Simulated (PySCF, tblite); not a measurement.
# C₂H₁₄AsGa₂NSSi, an adsorbate on a surface model (Ga-backed As): infrared bands, interaction energy, NMR shifts, core binding energies and electronic excitations, part 4 of 4

tblite 0.8.0 and PySCF 2.14.0. Atoms count from 0, parts from 1. Earlier steps stand in the parts before.

## Step 11: What came out

This closing draws on all 4 parts.

```
                                                    quantity                                                                                   value
                                   binding energy (GFN2-xTB)                                                                         -13.34 kcal/mol
                   strongest single infrared mode (GFN2-xTB)                                                                               1466 cm⁻¹
    interaction energy, counterpoise (PBE0-D3(BJ)/def2-SVPD)                                                                          -1.72 kcal/mol
                                         superposition error                                                                           1.40 kcal/mol
                           binding energy (with deformation)                                                                           0.40 kcal/mol
             ΔG of binding, 298 K, 1 atm (xTB thermal terms)                                                                          +14.4 kcal/mol
                      13C shifts against TMS (PBE0/pcSseg-1)                                                                          52.7, 51.5 ppm
                       1H shifts against TMS (PBE0/pcSseg-1)  8.33, 8.03, 8.02, 7.76, 4.54, 4.50, 4.47, 3.74, 3.44, 3.34, 3.31, 3.17, 2.88, 2.83 ppm
                    75As shifts against AsH3 (PBE0/pcSseg-1)                                                                                 765 ppm
                      33S shifts against CS2 (PBE0/pcSseg-1)                                                                                -114 ppm
                     29Si shifts against TMS (PBE0/pcSseg-1)                                                                               -43.1 ppm
                      15N shifts against NH3 (PBE0/pcSseg-1)                                                                                23.2 ppm
                            shieldings of Ga (PBE0/pcSseg-1)                                                                Ga2 931.8, Ga0 962.3 ppm
                             largest proton shift on binding                                                                          H16, +0.98 ppm
                            S2p binding energies, SCAN/pcX-2                                                                            S3 169.18 eV
                            N1s binding energies, SCAN/pcX-2                                                                           N10 404.22 eV
C1s binding energies, SCAN/pcX-2 (standing for 1 of 2 atoms)                                                                           C12 291.33 eV
                         lowest singlet (CAM-B3LYP/def2-SVP)                                                             2.83 eV (439 nm), f = 0.010
                    brightest single state of those computed                                                             state 2, 3.49 eV, f = 0.011
                                              lowest triplet                                                                                 2.39 eV
 range of the interaction energy over the runs of this table                                                                  -6.15 to 2.21 kcal/mol
```

**Reading.** In the structure that the search hands on, at its xTB geometry, the leading contact, judged by the atoms' radii, is Ga0···H20 (inside the van der Waals sum, 2.78 Å). At GFN2-xTB the lowest mode is imaginary (25i cm⁻¹), so the geometry is not a minimum there. Of the attraction, electrostatic 36 %, orbital 36 %, dispersion 28 %; Pauli repulsion takes back 10.94 kcal/mol. The terms sum to the uncorrected energy, so the orbital term holds the superposition error. The superposition error is 82 % of the corrected value, so this basis is small for the task. With harmonic xTB thermal terms the free energy of binding in the gas phase is about +14.4 kcal/mol; soft modes make that rough, and the xTB geometry has an imaginary mode. It rests on this geometry; another minimum binds 5.86 kcal/mol more strongly at the same level. The geometry is that of tight binding, not a minimum at this level, so the binding values are rough. On binding (GIAO PBE0/pcSseg-1 NMR shielding, non-relativistic, gas phase), H16 moves most among the protons, 0.98 ppm downfield. The interaction energy runs from -6.15 (minimum 2 of the search, PBE0-D3(BJ)/def2-SVPD) to 2.21 kcal/mol (PBE0/def2-SVPD). Some runs hold a dispersion term and some don't. Tight-binding geometries are rough for metal atoms; that holds for every run here that uses one unrelaxed. Spin-orbit coupling is left out, which matters for shieldings and couplings at and beside the heavy atoms. A capped cluster stands for the solid here, so long-range fields and strain are missing, and bands or shifts of the capping hydrogens have no counterpart in it.

Timing: 8 timed runs behind this (inputs of 22 atoms), wall time on one thread of Arm Neoverse V2. Among them: PBE0/pcSseg-1 NMR shielding in PySCF, 2.2 min; TDDFT CAM-B3LYP/def2-SVP in PySCF, 2.4 min. Each time covers all that its run computed. The hosts were shared with other jobs.
